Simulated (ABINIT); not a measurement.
# TiSe (P6_3/mmc) in ABINIT: equation of state

How stiff is TiSe in PBEsol, and what volume does it want? The cell is scaled to several volumes.

All numbers are computed with ABINIT 10.8.3 (patched build); they aren't measurements. Logs are shortened: lines on timing, memory, paths and dates and some standing lists are left out, and cuts for length are marked. The log counts tension as positive stress, the text compression.

## 1. The crystal as given

The structure is hexagonal, space group P6_3/mmc (No. 194). The conventional cell has a = 3.559 Å, b = 3.559 Å, c = 6.220 Å, α = 90.00°, β = 90.00°, γ = 120.00°. Around Se (site symmetry -6m2) lie 6 Ti at 2.58 Å. Ti (site symmetry -3m) has 6 Se at 2.58 Å as nearest neighbours.

## 2. Equation of state, PBEsol

run.abi

```
# Datasets: one volume each
ndtset 7
getwfk -1
scalecart1 3*0.9795861087
scalecart2 3*0.9864848297
scalecart3 3*0.9932883884
scalecart4 3*1.0000000000
scalecart5 3*1.0066227096
scalecart6 3*1.0131594038
scalecart7 3*1.0196128224

# Pseudopotentials
pp_dirpath "./"
pseudos "Se.upf, Ti.upf"

# Structure
acell 6.7255352775 6.7255352776 11.7540964952
rprim
     1.0000000000     0.0000000000     0.0000000000
    -0.5000000000     0.8660254038     0.0000000000
     0.0000000000     0.0000000000     1.0000000000
ntypat 2
znucl 34 22
natom 4
typat 1 1 2 2
xred
     0.6666666667     0.3333333333     0.7500000000
     0.3333333333     0.6666666667     0.2500000000
     0.0000000000     0.0000000000     0.5000000000
     0.0000000000     0.0000000000     0.0000000000

# Plane-wave basis
ecut 43.0

# k points
kptopt 1
ngkpt 9 9 5
nshiftk 1
shiftk 0.0 0.0 0.0

# Exchange and correlation
ixc -116133

# Bands and occupations
nband 34
occopt 3
tsmear 0.00183747

# SCF cycle
nstep 100
tolvrs 1.0e-10

# Output
iomode 3
prtwf 1
prtden 0
prteig 0
prtebands 0
enunit 2
```

Potentials or basis: PseudoDojo NC SR PBEsol v0.4.1 standard.

On the command line:

```sh
$ abinit run.abi > log 2>&1
```

run.abo:

```text
.Version 10.8.3 of ABINIT
 DATASET    1 : space group P6_3/m m c (#194); Bravais hP (primitive hexag.)
================================================================================
 Values of the parameters that define the memory need for DATASET  1.
     intxc =       0    ionmov =       0      iscf =       7    lmnmax =       6
     lnmax =       6     mgfft =      72  mpssoang =       3    mqgrid =    3399
     natom =       4  nloc_mem =       1    nspden =       1   nspinor =       1
    nsppol =       1      nsym =      24    n1xccc =    2501    ntypat =       2
    occopt =       3   xclevel =       2
       mpw =        5852          nfft =      115200          nkpt =          36
================================================================================
================================================================================
[... 61 lines left out ...]
 DATASET    7 : space group P6_3/m m c (#194); Bravais hP (primitive hexag.)
================================================================================
 Values of the parameters that define the memory need for DATASET  7.
     intxc =       0    ionmov =       0      iscf =       7    lmnmax =       6
     lnmax =       6     mgfft =      72  mpssoang =       3    mqgrid =    3538
     natom =       4  nloc_mem =       1    nspden =       1   nspinor =       1
    nsppol =       1      nsym =      24    n1xccc =    2501    ntypat =       2
    occopt =       3   xclevel =       2
       mpw =        6600          nfft =      145800          nkpt =          36
================================================================================
================================================================================

--------------------------------------------------------------------------------
------------- Echo of variables that govern the present computation ------------
--------------------------------------------------------------------------------
 -outvars: echo values of preprocessed input variables --------
            acell      6.7255352775E+00  6.7255352776E+00  1.1754096495E+01 Bohr
              amu      7.89600000E+01  4.78800000E+01
             ecut      4.30000000E+01 Hartree
           enunit           2
           getwfk          -1
              ixc     -116133
           jdtset        1    2    3    4    5    6    7
         kptrlatt        9    0    0      0    9    0      0    0    5
          kptrlen1     5.75707482E+01
          kptrlen2     5.79761894E+01
          kptrlen3     5.83760378E+01
          kptrlen4     5.87704825E+01
          kptrlen5     5.91597023E+01
          kptrlen6     5.95438670E+01
          kptrlen7     5.99231375E+01
            natom           4
            nband          34
           ndtset           7
            ngfft1         40      40      72
            ngfft2         40      40      72
            ngfft3         40      40      72
            ngfft4         40      40      72
            ngfft5         40      40      72
[... 90 lines left out ...]
                      -4.4410858366E-16 -3.2966512757E-16 -4.9896035230E-16
             xred      6.6666666667E-01  3.3333333333E-01  7.5000000000E-01
                       3.3333333333E-01  6.6666666667E-01  2.5000000000E-01
                      -1.1102230246E-16 -9.2518585385E-17  5.0000000000E-01
                      -1.1102230246E-16 -9.2518585385E-17  0.0000000000E+00
            znucl       34.00000   22.00000

================================================================================

 chkinp: Checking input parameters for consistency, jdtset=   1.

 chkinp: Checking input parameters for consistency, jdtset=   2.
[... 37 lines left out ...]
- pspini: atom type   2  psp file is ./Ti.upf
12 -116133 2 -1 1586                          pspcod,pspxc,lmax,lloc,mmax
     nproj     2     2     2

   4.92215585E+03                                ecore*ucvol(ha*bohr**3)
--------------------------------------------------------------------------------

================================================================================

--- !BeginCycle
iteration_state: {dtset: 1, }
solver: {iscf: 7, nstep: 100, nline: 4, wfoptalg: 0, }
tolerances: {tolvrs: 1.00E-10, }
...
[... 1340 lines left out ...]
-Cartesian components of stress tensor (GPa)         [Pressure= -6.8585E+00 GPa]
- sigma(1 1)=  9.28415679E+00  sigma(3 2)=  0.00000000E+00
- sigma(2 2)=  9.28415675E+00  sigma(3 1)=  0.00000000E+00
- sigma(3 3)=  2.00709700E+00  sigma(2 1)=  5.29849845E-09

== END DATASET(S) ==============================================================
================================================================================

 -outvars: echo values of variables after computation  --------
            acell      6.7255352775E+00  6.7255352776E+00  1.1754096495E+01 Bohr
           etotal1    -3.6098561319E+02
           etotal2    -3.6098757116E+02
           etotal3    -3.6098858842E+02
           etotal4    -3.6098876286E+02
           etotal5    -3.6098818224E+02
           etotal6    -3.6098692521E+02
           etotal7    -3.6098506315E+02
            fcart1    -1.4713370237E-27 -2.3596117648E-27 -0.0000000000E+00
                       1.7983008067E-27  2.5484765671E-27 -0.0000000000E+00
                      -1.6348189152E-28 -9.4524575278E-29 -0.0000000000E+00
                      -1.6348189152E-28 -9.4340227008E-29 -0.0000000000E+00
            fcart2    -6.4935449644E-28  3.7490499330E-28 -0.0000000000E+00
                       6.4935449644E-28 -3.7490499330E-28 -0.0000000000E+00
                      -0.0000000000E+00 -0.0000000000E+00 -0.0000000000E+00
                      -0.0000000000E+00 -0.0000000000E+00 -0.0000000000E+00
            fcart3    -1.6134476677E-28 -8.3769023116E-28 -0.0000000000E+00
                       4.8356195651E-28  1.0239951202E-27 -0.0000000000E+00
[... 66 lines left out ...]
                      -1.7638956892E-11  2.0547896067E+00  1.5549999989E+00
                       1.9756418710E-16 -1.1406373661E-16  3.1099999979E+00
                       1.9756418710E-16 -1.1406373661E-16  0.0000000000E+00
           xangst5     1.7912851105E+00  1.0341989408E+00  4.6958949371E+00
                      -1.7756272859E-11  2.0683978816E+00  1.5652983124E+00
                      -1.9887259733E-16 -3.4445744283E-16  3.1305966247E+00
                      -1.9887259733E-16 -3.4445744283E-16 -1.1295896474E-15
           xangst6     1.8029171578E+00  1.0409147064E+00  4.7263886155E+00
                      -1.7871420723E-11  2.0818294129E+00  1.5754628718E+00
                      -3.3360669002E-17  5.7782373688E-17  3.1509257437E+00
                      -3.3360669002E-17  5.7782373688E-17  0.0000000000E+00
           xangst7     1.8144010162E+00  1.0475449152E+00  4.7564938133E+00
                      -1.7985489156E-11  2.0950898303E+00  1.5854979378E+00
                      -2.3501214148E-16 -1.7445127262E-16  3.1709958755E+00
                      -2.3501214148E-16 -1.7445127262E-16 -2.6403844740E-16
             xred      6.6666666667E-01  3.3333333333E-01  7.5000000000E-01
                       3.3333333333E-01  6.6666666667E-01  2.5000000000E-01
                      -1.1102230246E-16 -9.2518585385E-17  5.0000000000E-01
                      -1.1102230246E-16 -9.2518585385E-17  0.0000000000E+00
 Calculation completed.
```

Run time: 45 min. Hardware: 1 thread of Arm Neoverse V2, shared host; peak memory 0.25 GiB.

What came out:

```yaml
Equilibrium_volume: 16.96 Å³/atom
Bulk_modulus_at_fixed_shape_and_positions: 124 GPa
Pressure_derivative_of_the_bulk_modulus: 4.5
```

Energy against volume, from the lowest point:
| volume (Å³/atom) | energy (meV/atom) |
| --- | --- |
| 16.034 | 21.43 |
| 16.375 | 8.11 |
| 16.716 | 1.19 |
| 17.058 | 0.00 |
| 17.399 | 3.95 |
| 17.740 | 12.50 |
| 18.081 | 25.17 |

Caveat: pressures at fixed basis lie under the slope of the energies; the cell was scaled at fixed shape and fractional positions, which overstates the stiffness of a crystal with free parameters, most of all of layers and chains.
